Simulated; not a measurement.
# KNbC: from a guess to a relaxed structure, part 4 of 4

Where does this trial cell of KNbC go when cell and atoms are let free?

DFT PBE, scalar-relativistic, plane waves, PAW. The steps go on from the part before.

### 6 Variant: ecutwfc 29.4 Ry, chi_scale 0.3

The input, input.yaml:

```yaml
crystal:
  lattice:
    - [4.9374163483, 0.0, 0.0]
    - [0.0, 4.9374163483, 0.0]
    - [0.0, 0.0, 5.2738655495]
  atoms:
    - { symbol: K, position: [0.5, 0.5, 0.0] }
    - { symbol: Nb, position: [0.0, 0.0, 0.0], spin: 2.86 }
    - { symbol: C, position: [0.5, 0.5, 0.5], spin: -1.31 }
basis:
  ecutwfc: "29.4 Ry"
kpoints:
  mp_grid: { grid: [12, 12, 10] }
hamiltonian:
  xc: pbe
scf:
  occupations: { method: gaussian, width: 0.1 }
  initial_density: { chi_scale: 0.3 }
output:
  forces: true
  eigenvalues: true
  stress: true
magnetization:
  spin_polarized: true
```

Started as:

```sh
$ dft run input.yaml --threads 1 --pin off --max-ram 2048MiB --backend cpu --events-out ev --progress --plain --runs-dir out
```

The log of the run:

```text
Warning: basis.ecutwfc = 400.00737781602356 eV is below the records' recommended 420 eV, and the density's cutoff is lower with it unless basis.ecutrho_ratio is high enough to keep the records' density cutoff: compare with a run at a higher cutoff
Warning: RAYON_NUM_THREADS=1 ignored (pool sized by the plan → 1); use --threads N
Engine: dft, aarch64-unknown-linux-gnu
Pseudopotentials: kind: paw
Pseudopotential: K, paw, valence charge 9, recommended cutoff 420 eV (normal), K.paw
Pseudopotential: Nb, paw, valence charge 13, recommended cutoff 420 eV (normal), Nb.paw
Pseudopotential: C, paw, valence charge 4, recommended cutoff 420 eV (normal), C.paw
Functional definition: PBE
  parameter kappa = 0.804
  parameter beta = 0.06672455060314922
  exchange = pbe_x(kappa = kappa, mu = beta*pi^2/3)
  correlation = pbe_c(beta = beta)
Crystal: 3 atoms, lattice volume = 128.567 Å³
Basis set: ecut = 400.00737781602356 eV, 2309 PW (Γ), exchange–correlation on 72×72×72 points (8 copies of the dense FFT grid, shifted against one another)
Bands: 20, of which v1, the nominal top of the filled ones, is band 13 counted from 1 (12 counted from 0)
Symmetry: 16 space group operations
Space group: P4/mmm (ITA 123), of the structure as read, at distance tolerance 5.0e-5 Å
Magnetic group: BNS 123.339 (UNI 999), of the structure as read, at distance tolerance 5.0e-5 Å
k-points: 168 of 1440
Non-local potential: K, projectors of the file, l = 0: 3, l = 1: 2, l = 2: 2
Non-local potential: Nb, projectors of the file, l = 0: 3, l = 1: 2, l = 2: 2, l = 3: 1
Non-local potential: C, projectors of the file, l = 0: 2, l = 1: 2, l = 2: 1
PAW form: soft (Blöchl's): semilocal exchange-correlation on the pseudo side does not see the compensation charge
PAW one-centre angular grid: K, 110 points (default); XC on 64 Gauss nodes
PAW one-centre angular grid: Nb, 590 points (default); XC on 64 Gauss nodes
PAW one-centre angular grid: C, 110 points (default); XC on 64 Gauss nodes
Initial density: superposition of atomic densities (chi_scale 0.3, normalization cell, long waves kept (reshape's long-wave potential 0.04 eV rms))
Starting moments: Σ|m| = 4.17 μB on 2 of 3 sites
Initial wavefunctions: pseudopotential atomic-orbital guess
Functional: x = pbe(κ = 0.804, μ = 0.2195149727645171), c = pbe(β = 0.06672455060314922)
SCF iter   1: F=—  HF=-6334.264219 eV  |F-HF|=—  |Δ(HF+E_count)|=         —  Δρ=6.12e-2 (↑3.86e-2 ↓6.12e-2)  dr2=2.93e1  dr2_m=3.52e-1  M=3.170 μB ∫|m|=4.191 μB  β_m=0.30  ethr=3.10e-3  ⟨swp⟩=7.2  Hψ=39051  notcnv=0
Mixer restart at iter 1: flushing history
preconditioner: auto → Kerker (q_TF=auto, 2.090 Å⁻¹)  [metal: Δε(μ)=0.002 eV  Ē_g=3.116 eV  σ=0.100 eV  W_gap=0.01  n_scr=18 (ndim 8)  ℏωp=10.4 eV  f_vac=0.016  D(μ)=8.51/eV (n_scr^D=80)]
spin=Collinear: Kerker preconditioning applied to the charge; magnetization (m = ρ↑ − ρ↓) channel mixes plain (no charge-response kernel on spin).
SCF iter   2: F=—  HF=-6331.296951 eV  |F-HF|=—  |Δ(HF+E_count)|=    2.97e0  Δρ=3.04e-2 (↑2.65e-2 ↓3.04e-2)  dr2=1.01e1  dr2_m=1.14e-1  M=2.968 μB ∫|m|=5.011 μB  β_m=0.49  ethr=3.10e-3  ⟨swp⟩=3.0  Hψ=16480  notcnv=1  defer=298
SCF iter   3: F=—  HF=-6328.693592 eV  |F-HF|=—  |Δ(HF+E_count)|=    2.60e0  Δρ=2.51e-2 (↑1.38e-2 ↓2.51e-2)  dr2=1.11e0  dr2_m=3.50e-1  M=2.046 μB ∫|m|=6.288 μB  β_m=0.74  ethr=3.10e-3  ⟨swp⟩=3.0  Hψ=17614  notcnv=0  defer=321
SCF iter   4: F=—  HF=-6329.230729 eV  |F-HF|=—  |Δ(HF+E_count)|=   5.37e-1  Δρ=1.47e-2 (↑6.81e-3 ↓1.47e-2)  dr2=5.99e-1  dr2_m=9.85e-2  M=1.929 μB ∫|m|=6.629 μB  β_m=0.87  ethr=3.10e-3  ⟨swp⟩=2.1  Hψ=12288  notcnv=0  defer=414
SCF iter   5: F=—  HF=-6329.263564 eV  |F-HF|=—  |Δ(HF+E_count)|=   3.28e-2  Δρ=3.44e-3 (↑3.43e-3 ↓3.44e-3)  dr2=9.29e-2  dr2_m=4.16e-3  M=1.989 μB ∫|m|=6.827 μB  β_m=0.94  ethr=2.30e-3  ⟨swp⟩=2.5  Hψ=11628  notcnv=0  defer=421
SCF iter   6: F=—  HF=-6329.281993 eV  |F-HF|=—  |Δ(HF+E_count)|=   1.84e-2  Δρ=1.73e-3 (↑1.34e-3 ↓1.73e-3)  dr2=1.63e-2  dr2_m=1.46e-3  M=2.031 μB ∫|m|=6.865 μB  β_m=0.97  ethr=3.57e-4  ⟨swp⟩=2.2  Hψ=12686  notcnv=0  defer=441
SCF iter   7: F=—  HF=-6329.286003 eV  |F-HF|=—  |Δ(HF+E_count)|=   4.01e-3  Δρ=1.28e-3 (↑9.48e-4 ↓1.28e-3)  dr2=5.57e-3  dr2_m=9.40e-4  M=2.032 μB ∫|m|=6.858 μB  β_m=0.98  ethr=6.28e-5  ⟨swp⟩=2.0  Hψ=9967  notcnv=0  defer=439
SCF iter   8: F=—  HF=-6329.288437 eV  |F-HF|=—  |Δ(HF+E_count)|=   2.43e-3  Δρ=8.01e-4 (↑5.83e-4 ↓8.01e-4)  dr2=1.30e-3  dr2_m=3.51e-4  M=2.040 μB ∫|m|=6.864 μB  β_m=0.99  ethr=2.14e-5  ⟨swp⟩=2.1  Hψ=9250  notcnv=0  defer=439
SCF iter   9: F=—  HF=-6329.289537 eV  |F-HF|=—  |Δ(HF+E_count)|=   1.10e-3  Δρ=2.84e-4 (↑2.84e-4 ↓2.50e-4)  dr2=3.12e-4  dr2_m=4.19e-5  M=2.046 μB ∫|m|=6.866 μB  β_m=1.00  ethr=4.99e-6  ⟨swp⟩=2.0  Hψ=10459  notcnv=0  defer=441
SCF iter  10: F=—  HF=-6329.289647 eV  |F-HF|=—  |Δ(HF+E_count)|=   1.10e-4  Δρ=1.19e-4 (↑7.14e-5 ↓1.19e-4)  dr2=3.60e-5  dr2_m=5.85e-6  M=2.042 μB ∫|m|=6.866 μB  β_m=1.00  ethr=1.20e-6  ⟨swp⟩=2.0  Hψ=11240  notcnv=0  defer=441
SCF iter  11: F=—  HF=-6329.289683 eV  |F-HF|=—  |Δ(HF+E_count)|=   3.59e-5  Δρ=3.21e-5 (↑2.32e-5 ↓3.21e-5)  dr2=6.95e-6  dr2_m=2.77e-7  M=2.043 μB ∫|m|=6.866 μB  β_m=1.00  ethr=1.39e-7  ⟨swp⟩=2.0  Hψ=9946  notcnv=0  defer=441
SCF iter  12: F=—  HF=-6329.289690 eV  |F-HF|=—  |Δ(HF+E_count)|=   7.61e-6  Δρ=1.40e-5 (↑1.40e-5 ↓7.77e-6)  dr2=6.85e-7  dr2_m=5.46e-8  M=2.042 μB ∫|m|=6.866 μB  β_m=1.00  ethr=2.67e-8  ⟨swp⟩=2.0  Hψ=7942  notcnv=0  defer=441
SCF iter  13: F=—  HF=-6329.289692 eV  |F-HF|=—  |Δ(HF+E_count)|=   1.90e-6  Δρ=5.40e-6 (↑5.40e-6 ↓3.38e-6)  dr2=1.36e-7  dr2_m=7.13e-9  M=2.042 μB ∫|m|=6.866 μB  β_m=1.00  ethr=2.63e-9  ⟨swp⟩=2.0  Hψ=10633  notcnv=0  defer=441
SCF iter  14: F=-6329.289693 eV  HF=-6329.289693 eV  |F-HF|=1.05e-8  |Δ(HF+E_count)|=   2.53e-7  Δρ=1.97e-6 (↑1.97e-6 ↓1.33e-6)  dr2=1.01e-8  dr2_m=1.29e-9  M=2.042 μB ∫|m|=6.866 μB  ethr=3.85e-10  ⟨swp⟩=8.9  Hψ=36189  notcnv=0
SCF 1 converged in 14 iterations: F = -6329.289693 eV  dr2 = 1.01e-8
SCF converged after 14 iterations
Magnetization: 2.0418 μB (14.0209 up, 11.9791 down)
Absolute magnetization: 6.8661 μB (∫|ρ↑−ρ↓|, with the PAW one-centre terms)
Spin contamination: 2.4135 ħ² per cell (⟨S²⟩ above its minimum at these occupations)
Per-site moments (μB) at R_I (Å): [(-0.007022244097253473, 1.087734769584375), (3.421037455352336, 1.4401532398375034), (-1.7763210059732089, 1.087734769584375)]
Free energy (F): -6329.289693 eV
Harris-Foulkes:  -6329.289693 eV  (|F-HF|=1.05e-8)
Internal energy: -6329.268165 eV  (E = F + TS)
E sigma→0 (E₀):  -6329.278929 eV
Entropy (-TS):   -0.021528 eV (-7.176 meV/atom)
Fermi energy:    2.065482 eV
--- Per-component energies (eV) ---
  E_band       = -396.543916
  E_kinetic    = 724.321076
  E_local      = -2332.220291  (includes V_loc(G=0)·N_el)
  E_nonlocal   = 169.020685
  E_hartree    = 806.545358
  E_xc         = -350.801935
  E_vxc        = -426.553042  (∫ρ·V_xc dr)
  E_paw        = -3955.524086  (= ΣΔE_a)
  E_vpaw       = -144.204320  (= ΣTr[D̂ρ^β])
  E_aug_tail   = 0.000011  (compensation charges beyond the density's cutoff)
  E_ewald      = -1390.608982
  E_smearing   = -0.021528  (= −TS)
  E_closure    = -0.000000  (closes the sum)
  Σ components = -6329.289693   (vs F -6329.289693, Δ=0.00e0)
--- Forces (eV/Å), atoms counted from 1 ---
  atom   1  K      0.00000000     0.00000000     0.00000000
  atom   2  Nb    -0.00000000     0.00000000     0.00000000
  atom   3  C      0.00000000     0.00000000     0.00000000
  max |Σ_I F_I| component: 4.14e-30 eV/Å
--- Stress (GPa, compression-positive) ---
        0.003328       0.000000       0.000000
        0.000000       0.003328       0.000000
        0.000000       0.000000      -0.002496
  P = ⅓ Tr σ = 0.0014 GPa (0.014 kbar)
--- Band table (eV; the first three rows and the last of 336) ---
  k-point 0 ↑: bands = ["-53.1952", "-29.4907", "-29.4169", "-29.4169", "-27.8251", "-11.4441", "-11.4441", "-11.2662", "-3.8917", "0.1805", "1.2646", "1.6472", "1.9255", "1.9650", "1.9650", "4.2698", "4.3892", "4.3892", "6.9841", "7.3943"]
  k-point 1 ↑: bands = ["-53.1952", "-29.4907", "-29.4169", "-29.4169", "-27.8251", "-11.4440", "-11.4440", "-11.2716", "-3.8526", "0.1812", "1.2681", "1.6481", "1.9500", "1.9500", "1.9597", "4.1793", "4.4038", "4.4038", "6.6216", "7.3508"]
  k-point 2 ↑: bands = ["-53.1952", "-29.4908", "-29.4169", "-29.4169", "-27.8250", "-11.4435", "-11.4435", "-11.2857", "-3.7470", "0.1768", "1.2772", "1.6504", "1.9117", "1.9117", "2.0613", "3.9698", "4.4400", "4.4400", "5.9084", "7.2578"]
  k-point 167 ↓: bands = ["-51.3376", "-27.8287", "-27.4368", "-27.2435", "-27.2435", "-11.4928", "-11.4425", "-11.4425", "-6.2017", "1.0232", "1.2940", "1.2940", "3.9814", "4.0917", "4.4909", "4.4909", "4.5709", "4.7430", "5.6756", "5.6756"]
```

It took 61 s on 1 thread of Arm Neoverse V2, shared host; peak memory 0.81 GiB.

```
    run     ending  energy change  pressure (GPa)  gap (eV)  abs. moment (μB)  force (eV/Å)  cycles     time
 step 5  converged              0             0.0      0.00              6.87          0.00       -  7.5 min
variant  converged  +1.1 meV/atom             0.0      0.00              6.87          0.00      14     61 s
```

Changing the cutoff and start moves the energy by +1.1 meV/atom. The lower cutoff gives the higher energy: the smaller basis describes the state less well. The log warns that the cutoff is under what these potentials recommend, so the shift is basis error.

### 7 Relaxing again on a mesh for the new cell

The input, input.yaml:

```yaml
crystal:
  lattice:
    - [4.9374163483, 0.0, 0.0]
    - [0.0, 4.9374163483, 0.0]
    - [0.0, 0.0, 5.2738655495]
  atoms:
    - { symbol: K, position: [0.5, 0.5, 0.0] }
    - { symbol: Nb, position: [0.0, 0.0, 0.0], spin: 3.76 }
    - { symbol: C, position: [0.5, 0.5, 0.5], spin: -1.95 }
basis:
  ecutwfc: 420
kpoints:
  mp_grid: { grid: [10, 10, 10] }
hamiltonian:
  xc: pbe
scf:
  occupations: { method: gaussian, width: 0.1 }
output:
  forces: true
  stress: true
  eigenvalues: true
  populations: true
  write_density: true
  write_potential: true
  elf: true
  volumetric_format: npy
magnetization:
  spin_polarized: true
relax:
  adjacent_minimum: "off"
  f_tol: 0.01
  max_steps: 80
  cell: { stress_tol: 0.05 }
```

Started as:

```sh
$ dft run input.yaml --threads 1 --pin off --max-ram 2048MiB --backend cpu --events-out ev --progress --plain --runs-dir out
```

The log of the run, shortened:

```text
Warning: RAYON_NUM_THREADS=1 ignored (pool sized by the plan → 1); use --threads N
[...]
[... 5 set-up lines as earlier in the session ...]
[...]
Crystal: 3 atoms, lattice volume = 128.567 Å³
[...]
  cell:  # Å, volume = 128.5667 Å³
    - [4.9374163483, 0.0, 0.0]
    - [0.0, 4.9374163483, 0.0]
    - [0.0, 0.0, 5.2738655495]
  atoms:
    - { symbol: K, position: [0.5, 0.5, 0.0] }
    - { symbol: Nb, position: [0.0, 0.0, 0.0] }
    - { symbol: C, position: [0.5, 0.5, 0.49999999999999994] }
--- Löwdin populations: 3 sites ---
  site symbol       q [e]    m [muB]
     0      K      8.3386     0.0820
     1     Nb     12.9168     4.5007
     2      C      4.6382    -2.5340
  spilling = 0.004096 (of n_electrons = 26.000000)
```

It took 81 s on 1 thread of Arm Neoverse V2, shared host; peak memory 0.76 GiB.

Relaxation path:

| step | E - E(step 1) (eV/cell) | largest force component (eV/Å) | pressure (GPa) | volume (Å³) |
| --- | --- | --- | --- | --- |
| 1 | 0.0000 | 0.0000 | 0.01 | 128.57 |
| 2 | 0.0000 | 0.0000 | 0.01 | 128.57 |

Step 1 is the start. Step 2 repeats the geometry before it on a plane-wave basis chosen anew for that cell, so its energy need not be comparable with the rows above.

|  | before | after | change |
| --- | --- | --- | --- |
| a (Å) | 4.937 | 4.937 | 0.0 % |
| b (Å) | 4.937 | 4.937 | 0.0 % |
| c (Å) | 5.274 | 5.274 | 0.0 % |
| volume (Å³/atom) | 42.86 | 42.86 | 0.0 % |
| shortest distance (Å) | 2.637 | 2.637 | 0.0 % |
| space group (0.01 Å) | P4/mmm | P4/mmm | same |

Forces and stress were held to the start's 16 operations: a distortion of lower symmetry was not tested.

Per atom:

```
atom  moment in the atom's sphere (μB)  Löwdin electrons
  K1                             -0.01              8.34
 Nb2                              3.42             12.92
  C3                             -1.78              4.64
```

Density in a lattice plane of the grid's cell (edges 4.94 and 5.27 Å, at 0.500 of the third edge), which holds K and C.

Ten even steps from ' ' (0.01 e/Å³) to '@' (4.19 e/Å³):
```
              ..--**@@@@@@**--..            
                ::==******==::              
                  ..::::::..                
                                            
                                            
                                            
                    ......                  
                ....::::::....              
                ..::------::..              
                ..----------..              
                ..::------::..              
                ....::::::....              
                    ......                  
                                            
                                            
                                            
                  ..::::::..                
                ::==******==::              
              ..--**@@@@@@**--..            
              ..==%%@@@@@@%%==..            
```
Columns run along the first of these edges and rows up along the second, over one cell in 22 and 20 even steps from the bottom left corner. Atoms in the plane (fractional): K at (0.50, 0.00), C at (0.50, 0.50).

ELF in the same plane.

Ten even steps from '0' (0.02) to '9' (0.88):
```
2210014899888998410012
2210002699999996200012
1110000368999863000011
1110000012343210000011
0000000001111100000000
0000123455555554321000
0001246899999998642100
0001358999999999853100
0001468999656999864100
0001478998414899874100
0001468999656999864100
0001358999999999853100
0001246899999998642100
0000123455555554321000
0000000001111100000000
1110000012343210000011
1110000368999863000011
2210002699999996200012
2210014899888998410012
2210015999767999510012
```
Columns run along the first of these edges and rows up along the second, over one cell in 22 and 20 even steps from the bottom left corner. Atoms in the plane (fractional): K at (0.50, 0.00), C at (0.50, 0.50).

Both are smooth fields of the valence electrons: close to the nuclei they are not physical.

Spin density (up less down) in a lattice plane of the grid's cell (edges 4.94 and 5.27 Å, at 0.500 of the third edge), which holds K and C.

Ten even steps from ' ' (-1.06 e/Å³) to '@' (0.02 e/Å³):
```
@@@@@@@@@@@@@@@@@@@@@@@@@@@@@@@@@@@@@@@@@@@@
@@@@@@@@@@@@@@@@@@@@@@@@@@@@@@@@@@@@@@@@@@@@
@@@@@@@@@@@@@@@@@@@@@@@@@@@@@@@@@@@@@@@@@@@@
@@@@@@@@@@@@@@@@@@@@@@@@@@@@@@@@@@@@@@@@@@@@
@@@@@@@@@@@@@@@@@@@@@@@@@@@@@@@@@@@@@@@@@@@@
@@@@@@@@@@@@@@@@@@%%%%%%%%%%@@@@@@@@@@@@@@@@
@@@@@@@@@@@@@@@@%%##########%%@@@@@@@@@@@@@@
@@@@@@@@@@@@@@%%##**======**##%%@@@@@@@@@@@@
@@@@@@@@@@@@@@%%**==..  ..==**%%@@@@@@@@@@@@
@@@@@@@@@@@@%%%%**--..  ..--**%%%%@@@@@@@@@@
@@@@@@@@@@@@@@%%**==..  ..==**%%@@@@@@@@@@@@
@@@@@@@@@@@@@@%%##**======**##%%@@@@@@@@@@@@
@@@@@@@@@@@@@@@@%%##########%%@@@@@@@@@@@@@@
@@@@@@@@@@@@@@@@@@%%%%%%%%%%@@@@@@@@@@@@@@@@
@@@@@@@@@@@@@@@@@@@@@@@@@@@@@@@@@@@@@@@@@@@@
@@@@@@@@@@@@@@@@@@@@@@@@@@@@@@@@@@@@@@@@@@@@
@@@@@@@@@@@@@@@@@@@@@@@@@@@@@@@@@@@@@@@@@@@@
@@@@@@@@@@@@@@@@@@@@@@@@@@@@@@@@@@@@@@@@@@@@
@@@@@@@@@@@@@@@@@@@@@@@@@@@@@@@@@@@@@@@@@@@@
@@@@@@@@@@@@@@@@@@@@@@@@@@@@@@@@@@@@@@@@@@@@
```
Columns run along the first of these edges and rows up along the second, over one cell in 22 and 20 even steps from the bottom left corner. Atoms in the plane (fractional): K at (0.50, 0.00), C at (0.50, 0.50).

Maxima of ELF outside the ion cores: 0.88 in the shell around C, 0.8 Å from C.

### 8 Outcome

The summary covers parts 1 to 4. Changes of volume or cell count from the first structure of part 1.

```
                              quantity                                                                      value
symmetry at the end (tolerance 0.05 Å)                                               space group P4/mmm (No. 123)
                     conventional cell  a = 4.937 Å, b = 4.937 Å, c = 5.274 Å, α = 90.00°, β = 90.00°, γ = 90.00°
                                volume                                                              42.86 Å³/atom
              energy over the elements                                                              +3.91 eV/atom
                       gap on the mesh                                                               none (metal)
                          total moment                                                               2.05 μB/cell
```

The space group P4/mmm (No. 123) is kept, and the volume per atom grows by 64.8 % from the first guess. With a positive formation energy it can't be a ground state. No finished test with a distortion of lower symmetry is shown, so the end may be a saddle point. Other magnetic orders were not searched.
